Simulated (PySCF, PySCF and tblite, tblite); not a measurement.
# (CH3CH2)2CF2 (C₅H₁₀F₂): conformers and averaged spectra

Which conformers does (CH3CH2)2CF2 (C₅H₁₀F₂) (`CCC(F)(F)CC`) populate, and what do their averaged NMR parameters look like?

Programs: PySCF 2.14.0 with density-fitted response routines of our own, and tblite 0.8.0. All values are computed, except where a source is named. Atoms count from 0 throughout.

## (1) The starting structure

17 atoms, charge 0, multiplicity 1; geometry from: MMFF94s geometry.

Bonds of the start (Å): C0–C1 1.51, C0–H7 1.10, C0–H8 1.09, C0–H9 1.09, C1–C2 1.53, C1–H10 1.11, C1–H11 1.10, C2–C5 1.52, C2–F3 1.37, C2–F4 1.36, C5–C6 1.53, C5–H12 1.10, C5–H13 1.10, C6–H14 1.09, C6–H15 1.10, C6–H16 1.09.

## (2) GFN2-xTB relaxation, conformer 1

The job: settings as JSON, then the geometry in Å.

```
{"job": {"xc": "GFN2-xTB", "basis": "xTB", "kind": "relax"}, "charge": 0, "multiplicity": 1}
C     -2.148900     0.442400     0.238900
C     -1.307900    -0.805300     0.301200
C      0.075700    -0.667800    -0.339100
F     -0.099500    -0.385800    -1.671900
F      0.692100    -1.872300    -0.266500
C      0.957700     0.395400     0.283700
C      2.337800     0.435500    -0.371900
H     -3.150900     0.246300     0.641500
H     -2.263200     0.786100    -0.792100
H     -1.730300     1.256400     0.836400
H     -1.187700    -1.121200     1.354100
H     -1.843200    -1.626600    -0.190500
H      0.505500     1.389200     0.191700
H      1.093000     0.189400     1.352500
H      2.849000    -0.518400    -0.255200
H      2.954400     1.205900     0.110000
H      2.259500     0.662700    -1.432800
```

Command:

```bash
$ OMP_NUM_THREADS=1 python ens_run.py task.json out
```

One launch serves the whole session.

The log of the run:

```text
step      E/eV     max force
  0    -688.07338    0.905
  1    -688.10809    0.295
  2    -688.11576    0.196
  3    -688.12037    0.141
  4    -688.12226    0.099
  5    -688.12330    0.076
  6    -688.12393    0.077
  7    -688.12451    0.065
  8    -688.12487    0.040
  9    -688.12506    0.026
 10    -688.12506    0.026
 11    -688.12512    0.023
 12    -688.12527    0.020
 13    -688.12531    0.018
 14    -688.12540    0.019
 15    -688.12545    0.021
 16    -688.12553    0.018
 17    -688.12560    0.018
 18    -688.12566    0.018
 19    -688.12571    0.014
 20    -688.12574    0.016
 21    -688.12577    0.014
 22    -688.12579    0.016
 23    -688.12582    0.015
 24    -688.12586    0.016
 25    -688.12590    0.016
 26    -688.12595    0.016
 27    -688.12598    0.016
 28    -688.12601    0.013
 29    -688.12604    0.015
 30    -688.12607    0.012
 31    -688.12609    0.011
 32    -688.12610    0.010
 33    -688.12611    0.008
 34    -688.12613    0.009
 35    -688.12615    0.009
 36    -688.12617    0.011
 37    -688.12618    0.009
 38    -688.12619    0.007
 39    -688.12620    0.007
 40    -688.12621    0.007
 41    -688.12621    0.006
 42    -688.12622    0.006
 43    -688.12623    0.006
 44    -688.12623    0.006
 45    -688.12624    0.007
 46    -688.12625    0.005
 47    -688.12625    0.005
 48    -688.12625    0.004
 49    -688.12626    0.005
 50    -688.12626    0.005
 51    -688.12627    0.004
 52    -688.12627    0.004
```

Gain 0.053 eV; displacement 0.03 Å root mean square.

**GFN2-xTB relaxation, conformer 2**

The job: settings as JSON, then the geometry in Å.

```
{"job": {"xc": "GFN2-xTB", "basis": "xTB", "kind": "relax"}, "charge": 0, "multiplicity": 1}
C      1.953900    -0.205100     0.334000
C      0.929800     0.929000     0.183700
C     -0.154200     0.634600    -0.820700
F      0.403600     0.538400    -2.065900
F     -0.982400     1.723900    -0.877800
C     -1.023500    -0.601000    -0.586100
C     -1.742900    -0.589000     0.748700
H      2.396500    -0.451300    -0.628100
H      1.489800    -1.106200     0.752400
H      2.748500     0.098800     1.014000
H      0.494400     1.157800     1.168400
H      1.464400     1.825500    -0.122600
H     -1.772800    -0.657800    -1.372400
H     -0.405600    -1.507600    -0.675900
H     -2.409800    -1.451600     0.827400
H     -2.356700     0.310700     0.876200
H     -1.039900    -0.637000     1.592800
```

The log of the run:

```text
step      E/eV     max force
  0    -688.09943    1.150
  1    -688.12752    0.255
  2    -688.13294    0.139
  3    -688.13611    0.125
  4    -688.13817    0.123
  5    -688.13961    0.090
  6    -688.14031    0.072
  7    -688.14081    0.061
  8    -688.14113    0.040
  9    -688.14128    0.024
 10    -688.14128    0.024
 11    -688.14132    0.020
 12    -688.14144    0.025
 13    -688.14150    0.027
 14    -688.14160    0.020
 15    -688.14169    0.024
 16    -688.14182    0.031
 17    -688.14197    0.032
 18    -688.14214    0.030
 19    -688.14229    0.034
 20    -688.14243    0.032
 21    -688.14253    0.023
 22    -688.14260    0.018
 23    -688.14264    0.014
 24    -688.14266    0.015
 25    -688.14269    0.012
 26    -688.14272    0.014
 27    -688.14274    0.012
 28    -688.14275    0.010
 29    -688.14277    0.012
 30    -688.14279    0.014
 31    -688.14282    0.013
 32    -688.14284    0.013
 33    -688.14286    0.012
 34    -688.14289    0.013
 35    -688.14293    0.018
 36    -688.14298    0.017
 37    -688.14302    0.012
 38    -688.14304    0.009
 39    -688.14305    0.008
 40    -688.14306    0.009
 41    -688.14308    0.009
 42    -688.14310    0.009
 43    -688.14311    0.010
 44    -688.14312    0.008
 45    -688.14313    0.007
 46    -688.14314    0.006
 47    -688.14314    0.006
 48    -688.14315    0.005
 49    -688.14316    0.004
```

Relaxing gained 0.044 eV and moved the atoms by 0.04 Å on average (rms).

## (3) GFN2-xTB relaxation, conformer 3

The job: settings as JSON, then the geometry in Å.

```
{"job": {"xc": "GFN2-xTB", "basis": "xTB", "kind": "relax"}, "charge": 0, "multiplicity": 1}
C     -2.420100     0.657100    -0.280100
C     -1.287900    -0.333800    -0.372000
C      0.032900     0.251900     0.152800
F     -0.139600     0.665300     1.427200
F      0.327700     1.360200    -0.568100
C      1.175700    -0.733700     0.069800
C      2.479000    -0.123000     0.582900
H     -3.346300     0.211700    -0.648400
H     -2.215300     1.546500    -0.880600
H     -2.604900     0.975800     0.758700
H     -1.549200    -1.224800     0.226800
H     -1.169900    -0.653900    -1.404500
H      0.945100    -1.621600     0.679000
H      1.334500    -1.051500    -0.968400
H      3.286900    -0.848500     0.521500
H      2.380000     0.179800     1.645900
H      2.764200     0.754700     0.000800
```

The log of the run:

```text
step      E/eV     max force
  0    -688.05794    1.137
  1    -688.10635    0.329
  2    -688.11282    0.150
  3    -688.11536    0.107
  4    -688.11660    0.088
  5    -688.11733    0.062
  6    -688.11773    0.050
  7    -688.11806    0.048
  8    -688.11830    0.043
  9    -688.11842    0.023
 10    -688.11842    0.023
 11    -688.11846    0.016
 12    -688.11855    0.019
 13    -688.11857    0.018
 14    -688.11862    0.014
 15    -688.11865    0.017
 16    -688.11869    0.017
 17    -688.11873    0.013
 18    -688.11876    0.012
 19    -688.11877    0.011
 20    -688.11878    0.006
 21    -688.11878    0.004
 22    -688.11879    0.005
 23    -688.11879    0.005
 24    -688.11880    0.006
 25    -688.11881    0.007
 26    -688.11881    0.008
 27    -688.11882    0.008
 28    -688.11883    0.009
 29    -688.11884    0.009
 30    -688.11885    0.008
 31    -688.11886    0.005
 32    -688.11886    0.004
```

Relaxing gained 0.061 eV and moved the atoms by 0.02 Å on average (rms).

**GFN2-xTB relaxation, conformer 4**

The job: settings as JSON, then the geometry in Å.

```
{"job": {"xc": "GFN2-xTB", "basis": "xTB", "kind": "relax"}, "charge": 0, "multiplicity": 1}
C      1.440500     1.205900    -0.179300
C      1.267600    -0.189500    -0.783600
C      0.235700    -1.062000    -0.067900
F      0.606600    -1.226700     1.238100
F      0.348100    -2.325700    -0.605700
C     -1.242400    -0.668600    -0.145700
C     -1.659500     0.415500     0.852800
H      0.606200     1.871000    -0.451000
H      2.364200     1.642300    -0.563500
H      1.511500     1.147500     0.918000
H      0.983100    -0.131100    -1.844900
H      2.221100    -0.738100    -0.717400
H     -1.462600    -0.361500    -1.178800
H     -1.812700    -1.587700     0.065800
H     -1.317800     0.159700     1.867900
H     -2.749000     0.479600     0.860200
H     -1.253300     1.401800     0.584300
```

The log of the run:

```text
step      E/eV     max force
  0    -688.03038    0.487
  1    -688.04506    0.231
  2    -688.05220    0.142
  3    -688.05312    0.057
  4    -688.05352    0.030
  5    -688.05367    0.026
  6    -688.05385    0.029
  7    -688.05395    0.023
  8    -688.05400    0.016
  9    -688.05402    0.012
 10    -688.05405    0.014
 11    -688.05408    0.016
 12    -688.05413    0.019
 13    -688.05419    0.027
 14    -688.05429    0.031
 15    -688.05441    0.030
 16    -688.05451    0.019
 17    -688.05456    0.015
 18    -688.05460    0.018
 19    -688.05465    0.020
 20    -688.05470    0.015
 21    -688.05474    0.014
 22    -688.05477    0.014
 23    -688.05479    0.016
 24    -688.05483    0.016
 25    -688.05486    0.014
 26    -688.05489    0.010
 27    -688.05491    0.014
 28    -688.05495    0.023
 29    -688.05503    0.035
 30    -688.05514    0.036
 31    -688.05525    0.024
 32    -688.05531    0.016
 33    -688.05535    0.018
 34    -688.05542    0.027
 35    -688.05551    0.035
 36    -688.05563    0.031
 37    -688.05575    0.026
 38    -688.05586    0.029
 39    -688.05599    0.027
 40    -688.05615    0.036
 41    -688.05633    0.035
 42    -688.05654    0.040
 43    -688.05680    0.048
 44    -688.05709    0.040
 45    -688.05738    0.042
 46    -688.05764    0.037
 47    -688.05788    0.039
 48    -688.05801    0.063
 49    -688.05826    0.059
 50    -688.05857    0.034
 51    -688.05884    0.026
 52    -688.05917    0.031
 53    -688.05932    0.033
 54    -688.05948    0.032
 55    -688.05967    0.034
 56    -688.05995    0.041
 57    -688.06026    0.046
 58    -688.06059    0.047
 59    -688.06089    0.045
 60    -688.06118    0.034
 61    -688.06146    0.039
 62    -688.06170    0.040
 63    -688.06184    0.025
 64    -688.06193    0.023
 65    -688.06200    0.020
 66    -688.06207    0.019
 67    -688.06212    0.014
 68    -688.06215    0.014
 69    -688.06219    0.012
 70    -688.06222    0.011
 71    -688.06225    0.013
 72    -688.06228    0.012
 73    -688.06231    0.013
 74    -688.06235    0.015
 75    -688.06239    0.013
 76    -688.06242    0.011
 77    -688.06245    0.011
 78    -688.06246    0.009
 79    -688.06248    0.009
 80    -688.06249    0.008
 81    -688.06251    0.009
 82    -688.06252    0.009
 83    -688.06253    0.008
 84    -688.06254    0.007
 85    -688.06255    0.008
 86    -688.06256    0.009
 87    -688.06257    0.009
 88    -688.06259    0.009
 89    -688.06260    0.008
 90    -688.06261    0.009
 91    -688.06262    0.010
 92    -688.06264    0.006
 93    -688.06264    0.005
 94    -688.06265    0.004
 95    -688.06265    0.004
```

Relaxing gained 0.032 eV and moved the atoms by 0.23 Å on average (rms).

## (4) DFT optimisation, start 1: PBE0-D3(BJ)/def2-SVP

The job: settings as JSON, then the geometry in Å.

```
{"job": {"kind": "geom", "xc": "PBE0", "basis": "def2-SVP", "d3": "d3bj", "grid": 1, "maxiter": 40}, "charge": 0, "multiplicity": 1}
C     -2.158904     0.452538     0.248504
C     -1.309688    -0.810110     0.324006
C      0.062646    -0.649560    -0.328216
F     -0.098585    -0.394000    -1.663501
F      0.693866    -1.866905    -0.291726
C      0.968236     0.411430     0.290367
C      2.344053     0.433266    -0.368769
H     -3.166485     0.235956     0.593202
H     -2.215533     0.807833    -0.777637
H     -1.748287     1.242390     0.872267
H     -1.154429    -1.113434     1.360497
H     -1.814916    -1.626339    -0.197504
H      0.482295     1.379453     0.168086
H      1.061158     0.192900     1.355242
H      2.834799    -0.529779    -0.252026
H      2.963860     1.200114     0.088055
H      2.248916     0.646280    -1.430757
```

The log of the run:

```text
step      E/eV     max force
  0    -10763.33386   1.0001
  1    -10763.37777   0.1931
  2    -10763.37845   0.0280
  3    -10763.37897   0.0232
```

Run time: 37 s. Hardware: 1 thread of Intel Xeon Platinum 8488C, shared host; peak memory 0.58 GiB.

Relaxing gained 0.045 eV and moved the atoms by 0.04 Å on average (rms).

## (5) DFT optimisation, start 2: PBE0-D3(BJ)/def2-SVP

The job: settings as JSON, then the geometry in Å.

```
{"job": {"kind": "geom", "xc": "PBE0", "basis": "def2-SVP", "d3": "d3bj", "grid": 1, "maxiter": 40}, "charge": 0, "multiplicity": 1}
C      1.934046    -0.210833     0.346782
C      0.932276     0.928311     0.206358
C     -0.162316     0.632578    -0.814238
F      0.401638     0.544472    -2.061751
F     -0.983560     1.728627    -0.895826
C     -1.015068    -0.611113    -0.583804
C     -1.727190    -0.596782     0.762817
H      2.331796    -0.484256    -0.627629
H      1.476099    -1.087960     0.796746
H      2.760051     0.104620     0.978617
H      0.454524     1.151632     1.160565
H      1.444813     1.830698    -0.134882
H     -1.750726    -0.642759    -1.390830
H     -0.371706    -1.486075    -0.679351
H     -2.420906    -1.431365     0.819012
H     -2.289576     0.326427     0.880761
H     -1.021193    -0.684193     1.584669
```

The log of the run:

```text
step      E/eV     max force
  0    -10763.33156   0.8143
  1    -10763.37678   0.1578
  2    -10763.37793   0.0228
```

It took 31 s on 1 thread of Intel Xeon Platinum 8488C, shared host; peak memory 0.59 GiB.

The energy fell by 0.046 eV, and the atoms moved 0.03 Å (root mean square).

## (6) DFT optimisation, start 3: PBE0-D3(BJ)/def2-SVP

The job: settings as JSON, then the geometry in Å.

```
{"job": {"kind": "geom", "xc": "PBE0", "basis": "def2-SVP", "d3": "d3bj", "grid": 1, "maxiter": 40}, "charge": 0, "multiplicity": 1}
C     -2.433845     0.667327    -0.277938
C     -1.298084    -0.346929    -0.368895
C      0.021483     0.230718     0.140253
F     -0.137091     0.665436     1.428334
F      0.327605     1.362122    -0.566487
C      1.194438    -0.745951     0.072852
C      2.484321    -0.119390     0.592832
H     -3.356630     0.228176    -0.647251
H     -2.201344     1.547158    -0.872822
H     -2.581106     0.976612     0.753889
H     -1.529563    -1.228728     0.230192
H     -1.149765    -0.656116    -1.404501
H      0.933405    -1.622456     0.667530
H      1.314974    -1.051854    -0.967305
H      3.298624    -0.836239     0.531381
H      2.363288     0.186063     1.629203
H      2.742293     0.756080     0.002074
```

The log of the run:

```text
step      E/eV     max force
  0    -10763.35818   1.0177
  1    -10763.39910   0.1984
  2    -10763.40009   0.0095
```

Wall time 31 s (1 thread of Intel Xeon Platinum 8488C, shared host); peak memory 0.58 GiB.

Gain 0.042 eV; displacement 0.02 Å root mean square.

## (7) DFT optimisation, start 4: PBE0-D3(BJ)/def2-SVP

The job: settings as JSON, then the geometry in Å.

```
{"job": {"kind": "geom", "xc": "PBE0", "basis": "def2-SVP", "d3": "d3bj", "grid": 1, "maxiter": 40}, "charge": 0, "multiplicity": 1}
C      1.385832     1.216843    -0.314226
C      1.315270    -0.238516    -0.755008
C      0.244218    -1.052363    -0.031905
F      0.580152    -1.178608     1.286680
F      0.317637    -2.339217    -0.514480
C     -1.204916    -0.572408    -0.172517
C     -1.665203     0.341761     0.958488
H      0.495904     1.762618    -0.616406
H      2.248059     1.693617    -0.773298
H      1.493507     1.279839     0.765850
H      1.113870    -0.309528    -1.825344
H      2.270517    -0.730705    -0.557118
H     -1.309166    -0.073299    -1.136803
H     -1.836141    -1.464087    -0.183901
H     -1.564785    -0.161101     1.916656
H     -2.711231     0.598119     0.810676
H     -1.086174     1.259559     0.991809
```

The log of the run:

```text
step      E/eV     max force
  0    -10763.23053   0.8209
  1    -10763.28091   0.2609
  2    -10763.28111   0.0702
  3    -10763.28418   0.1168
  4    -10763.28497   0.0902
  5    -10763.28543   0.0791
  6    -10763.28591   0.0321
  7    -10763.28433   0.2075
  8    -10763.28606   0.0358
  9    -10763.28623   0.0509
 10    -10763.28630   0.0116
```

Run time: 1.8 min. Hardware: 1 thread of Intel Xeon Platinum 8488C, shared host; peak memory 0.59 GiB.

Gain 0.056 eV; displacement 0.17 Å root mean square.

(Continued in part 2 of 4.)
